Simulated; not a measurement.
# A workflow on SiHCl2F (SMILES F[SiH](Cl)Cl)

Wanted: a series of 24 runs (HF/STO-3G, UHF/STO-3G, HF/3-21G, UHF/3-21G, HF/6-31G*, UHF/6-31G*, B3LYP/6-31G*, UB3LYP/6-31G*, and more) of Cl2FHSi. 

The results are computed with an electronic-structure code.

## (1) The molecule

The species is SiHCl2F (5 atoms), meant as a singlet with charge 0. As SMILES, `F[SiH](Cl)Cl`. The shape is that of a PBE0-D4/def2-TZVP optimisation. The run starts from this shape.

Bond lengths: F1–Si2 1.581 Å, Si2–Cl3 2.024 Å, Si2–Cl4 2.024 Å, Si2–H5 1.467 Å. Angles: F1–Si2–Cl3 108.4°, F1–Si2–Cl4 108.4°, Cl3–Si2–Cl4 110.2°, F1–Si2–H5 109.1°, Cl3–Si2–H5 110.4°, Cl4–Si2–H5 110.4°.

## (2) A geometry optimisation at HF/STO-3G (start density atoms) (run 1)

molecule.yaml reads:

```yaml
crystal:
  periodic: [false, false, false]
  atoms:
    - {symbol: F, position_ang: [0.035500, -0.682700, 1.466900]}
    - {symbol: Si, position_ang: [0.115700, -0.048400, 0.020800]}
    - {symbol: Cl, position_ang: [-0.511900, 1.872300, 0.131500]}
    - {symbol: Cl, position_ang: [-1.092800, -1.108700, -1.208300]}
    - {symbol: H, position_ang: [1.503300, -0.106100, -0.452400]}
basis:
  gaussian:
    orbitals: STO-3G
output: {orbitals: {seedname: orbitals}}
relax:
  f_tol: 0.002
hamiltonian:
  xc: hf
```

Started as:

```
dft run molecule.yaml --threads 1 --pin off --max-ram 3480MiB --events-out events.jsonl --progress --plain --runs-dir runs
```

Output:

```text
Warning: RAYON_NUM_THREADS=1 ignored (pool sized by the plan → 1); use --threads N
The last accepted step is kept in runs//last_step.txt (removed where the run ends without a failure and the disk answers)
[... 56 lines left out ...]
Total energy: -35198.28137399 eV, -1293.5129822420 hartree
[... 5 lines left out ...]
Dipole moment:     0.530693    -0.165572     0.138305 e Å
```

Wall time 6 s (1 thread of Arm Neoverse V1, shared host); peak memory 0.1 GiB.

The path in brief:

```csv
step,energy from the first frame kept (eV),largest force (eV/Å)
1,0.0000,2.6719
2,-0.0945,0.8372
3,-0.1136,0.2664
4,-0.1102,0.6684
5,-0.1146,0.0168
6,-0.1147,0.0038
7,-0.1147,0.0006
```

After the run. Bond lengths: F1–Si2 1.598 Å, Si2–Cl3 2.075 Å, Si2–Cl4 2.075 Å, Si2–H5 1.424 Å. Angles: F1–Si2–Cl3 108.2°, F1–Si2–Cl4 108.2°, Cl3–Si2–Cl4 109.3°, F1–Si2–H5 112.3°, Cl3–Si2–H5 109.3°, Cl4–Si2–H5 109.3°.

## (3) The harmonic vibrations at HF/STO-3G (start density atoms) (run 2)

molecule.yaml reads:

```yaml
basis:
  gaussian:
    orbitals: STO-3G
crystal:
  periodic: [false, false, false]
  atoms:
    - symbol: F
      position_ang: [0.030889, -0.695394, 1.497119]
    - symbol: Si
      position_ang: [0.144770, -0.060577, 0.035282]
    - symbol: Cl
      position_ang: [-0.504899, 1.908153, 0.129738]
    - symbol: Cl
      position_ang: [-1.097221, -1.131587, -1.236444]
    - symbol: H
      position_ang: [1.476261, -0.094194, -0.467195]
hamiltonian:
  xc: hf
phonons:
  temperatures: {t_min: 298.15, t_max: 298.15, t_step: 1}
```

Started as:

```
dft run molecule.yaml --threads 1 --pin off --max-ram 3480MiB --events-out events.jsonl --progress --plain --runs-dir runs
```

Output:

```text
Warning: RAYON_NUM_THREADS=1 ignored (pool sized by the plan → 1); use --threads N
[... 107 lines left out ...]
Total energy: -35198.28137836 eV, -1293.5129824027 hartree
[... 5 lines left out ...]
Dipole moment:     0.530693    -0.165571     0.138306 e Å
Vibrations: 191.66 257.18 315.50 589.38 696.60 933.14 963.46 1037.90 2887.17 cm⁻¹, zero-point energy 0.488001 eV
```

Wall time 7.8 s (1 thread of Arm Neoverse V1, shared host); peak memory 0.082 GiB.

Runs 3 to 8 aren't shown in full; the table further down has their settings and results.

## (4) A geometry optimisation at HF/6-31G(d) (Cartesian functions, start density atoms) (run 9)

job.yaml reads:

```yaml
crystal:
  periodic: [false, false, false]
  atoms:
    - {symbol: F, position_ang: [0.035500, -0.682700, 1.466900]}
    - {symbol: Si, position_ang: [0.115700, -0.048400, 0.020800]}
    - {symbol: Cl, position_ang: [-0.511900, 1.872300, 0.131500]}
    - {symbol: Cl, position_ang: [-1.092800, -1.108700, -1.208300]}
    - {symbol: H, position_ang: [1.503300, -0.106100, -0.452400]}
basis:
  gaussian:
    orbitals: "6-31G*"
total_charge: 0
hamiltonian:
  xc: hf
relax:
  f_tol: 0.002
output: {orbitals: {seedname: orbitals}}
```

Started as:

```
dft run job.yaml --threads 1 --pin off --max-ram 3480MiB --events-out events.jsonl --progress --plain --runs-dir runs
```

Output, shortened:

```text
Warning: RAYON_NUM_THREADS=1 ignored (pool sized by the plan → 1); use --threads N
[... 1 set-up line as earlier in the session ...]
[... 43 lines left out ...]
Total energy: -35594.38814568 eV, -1308.0696376110 hartree
[... 5 lines left out ...]
Dipole moment:     0.291233    -0.010982    -0.101849 e Å
```

Run time: 9.6 s. Hardware: 1 thread of Arm Neoverse V1, shared host; peak memory 0.13 GiB.

The path in brief:

```csv
step,energy from the first frame kept (eV),largest force (eV/Å)
1,0.0000,0.5467
2,-0.0043,0.1363
3,-0.0047,0.0559
4,-0.0047,0.0049
5,-0.0047,0.0004
```

After the run. Bond lengths: F1–Si2 1.576 Å, Si2–Cl3 2.031 Å, Si2–Cl4 2.031 Å, Si2–H5 1.452 Å. Angles: F1–Si2–Cl3 108.1°, F1–Si2–Cl4 108.1°, Cl3–Si2–Cl4 110.3°, F1–Si2–H5 109.9°, Cl3–Si2–H5 110.2°, Cl4–Si2–H5 110.2°.

Runs 10 to 23 aren't shown in full; the table further down has their settings and results.

## (5) Vibrational wavenumbers at CCSD(T)/cc-pVDZ (start density atoms) (run 24)

in.yaml reads:

```yaml
basis:
  gaussian:
    orbitals: cc-pVDZ
crystal:
  periodic: [false, false, false]
  atoms:
    - {symbol: F, position_ang: [0.039660, -0.702326, 1.508737]}
    - {symbol: Si, position_ang: [0.120453, -0.045450, 0.012173]}
    - {symbol: Cl, position_ang: [-0.515751, 1.906518, 0.130085]}
    - {symbol: Cl, position_ang: [-1.106938, -1.127425, -1.233490]}
    - {symbol: H, position_ang: [1.512376, -0.104917, -0.459005]}
magnetization:
  spin_polarized: false
correlation:
  method: ccsd_t
accuracy: high
scf:
  omitted_lower_state_checks: [cluster_reference]
phonons:
  temperatures:
    t_min: 298.15
    t_max: 298.15
    t_step: 1
```

Started as:

```
dft run in.yaml --threads 1 --pin off --max-ram 3480MiB --events-out events.jsonl --progress --plain --runs-dir runs
```

Output:

```text
Warning: RAYON_NUM_THREADS=1 ignored (pool sized by the plan → 1); use --threads N
[... 12 lines left out ...]
16 core orbitals not correlated: weight in the atoms' cores, before any rotation towards them, 1.000 or more for the frozen orbitals, at most 0.000 for the correlated occupied ones
[... 136 lines left out ...]
16 core orbitals not correlated: weight in the atoms' cores, before any rotation towards them, 1.000 or more for the frozen orbitals, at most 0.000 for the correlated occupied ones
[... 145 lines left out ...]
16 core orbitals not correlated: weight in the atoms' cores, before any rotation towards them, 1.000 or more for the frozen orbitals, at most 0.000 for the correlated occupied ones
[... 22 lines left out ...]
the calculation of the forces begins
```

Wall time 17 min (1 thread of Arm Neoverse V1, shared host).

Time ran out before the run finished.

## (6) All runs side by side

```
run                                                     level         task  walk f tol  partner   energy (Eh)  dipole moment (D)  wall time
  1                           HF/STO-3G (start density atoms)     optimise       0.002     base  -1293.512982               2.75        6 s
  2                           HF/STO-3G (start density atoms)  frequencies           –     base  -1293.512982               2.75      7.8 s
  3                          UHF/STO-3G (start density atoms)       energy           –   cation  -1293.139517                  –      2.6 s
  4                          UHF/STO-3G (start density atoms)     optimise           –   cation  -1293.175053                  –       14 s
  5                            HF/3-21G (start density atoms)     optimise       0.002     base  -1301.613371               2.62        6 s
  6                            HF/3-21G (start density atoms)  frequencies           –     base  -1301.613370               2.62       15 s
  7                           UHF/3-21G (start density atoms)       energy           –   cation  -1301.175255                  –      4.8 s
  8                           UHF/3-21G (start density atoms)     optimise           –   cation  -1301.212797                  –       26 s
  9      HF/6-31G* (Cartesian functions, start density atoms)     optimise       0.002     base  -1308.069638               1.48      9.6 s
 10      HF/6-31G* (Cartesian functions, start density atoms)  frequencies           –     base  -1308.069637               1.48       36 s
 11     UHF/6-31G* (Cartesian functions, start density atoms)       energy           –   cation  -1307.638742                  –       10 s
 12     UHF/6-31G* (Cartesian functions, start density atoms)     optimise           –   cation  -1307.664819                  –       41 s
 13   B3LYP/6-31G* (Cartesian functions, start density atoms)     optimise       0.002     base  -1310.486682               1.26       20 s
 14   B3LYP/6-31G* (Cartesian functions, start density atoms)  frequencies           –     base  -1310.486682               1.26       41 s
 15  UB3LYP/6-31G* (Cartesian functions, start density atoms)       energy           –   cation  -1310.051084                  –       26 s
 16  UB3LYP/6-31G* (Cartesian functions, start density atoms)     optimise           –   cation  -1310.066009                  –       69 s
 17                        PBE/def2-SVP (start density atoms)     optimise       0.002     base  -1309.409878               1.08       15 s
 18                        PBE/def2-SVP (start density atoms)  frequencies           –     base  -1309.409878               1.08       23 s
 19                       UPBE/def2-SVP (start density atoms)       energy           –   cation  -1308.991007                  –       25 s
 20                       UPBE/def2-SVP (start density atoms)     optimise           –   cation  -1309.004640                  –       57 s
 21     MP2/6-31G* (Cartesian functions, start density atoms)     optimise       0.002     base  -1308.576172               1.29       18 s
 22     MP2/6-31G* (Cartesian functions, start density atoms)  frequencies           –     base  -1308.576171               1.29       76 s
 23                     CCSD(T)/cc-pVDZ (start density atoms)     optimise       0.002     base  -1308.714494               1.25    4.7 min
 24                     CCSD(T)/cc-pVDZ (start density atoms)  frequencies           –     base       timeout                  –     17 min
```

## (7) Results

| quantity | value |
| --- | --- |
| run 23, CCSD(T)/cc-pVDZ: total energy at the end | -1308.71449 Eh |
| run 23, CCSD(T)/cc-pVDZ: dipole moment (correlated density) | 1.25 D |
| run 23, CCSD(T)/cc-pVDZ: HOMO energy (Hartree–Fock orbitals) | -13.03 eV |
| run 23, CCSD(T)/cc-pVDZ: LUMO energy (Hartree–Fock orbitals) | 3.82 eV |
| run 23, CCSD(T)/cc-pVDZ: HOMO–LUMO gap (Hartree–Fock orbitals) | 16.85 eV |
| run 23, CCSD(T)/cc-pVDZ: correlation energy (16 core orbitals frozen) | -591.1 mEh |
| run 23, CCSD(T)/cc-pVDZ: (T) correction | -11.57 mEh |
| run 23, CCSD(T)/cc-pVDZ: T1 diagnostic | 0.011 |
| vertical ionisation energy (to the doublet cation), HF/STO-3G | 10.163 eV |
| vertical ionisation energy (to the doublet cation), HF/3-21G | 11.922 eV |
| vertical ionisation energy (to the doublet cation), HF/6-31G* | 11.725 eV |
| vertical ionisation energy (to the doublet cation), B3LYP/6-31G* | 11.853 eV |
| adiabatic ionisation energy (to the doublet cation, no zero-point term), HF/STO-3G | 9.196 eV |
| adiabatic ionisation energy (to the doublet cation, no zero-point term), HF/3-21G | 10.900 eV |
| adiabatic ionisation energy (to the doublet cation, no zero-point term), HF/6-31G* | 11.016 eV |
| adiabatic ionisation energy (to the doublet cation, no zero-point term), B3LYP/6-31G* | 11.447 eV |

At HF/STO-3G: removing an electron at fixed nuclei costs 10.16 eV (234 kcal/mol). In a minimal basis such a difference can be off by several eV, whatever the method. At HF/3-21G: the vertical ionisation energy comes to 11.92 eV (1150 kJ/mol). At HF/6-31G*: the vertical ionisation energy comes to 11.73 eV (1131 kJ/mol). At B3LYP/6-31G*: removing an electron at fixed nuclei costs 11.85 eV (273 kcal/mol). At HF/STO-3G: the adiabatic ionisation energy (to the doublet cation, no zero-point term) is 9.20 eV (887 kJ/mol). Totals of different functionals can't be ranked against each other. In runs 1, 2, 3, 4 the basis is minimal, so the values are rough. All runs together took 30 min, the longest 17 min. 1 of the 24 runs did not end normally.
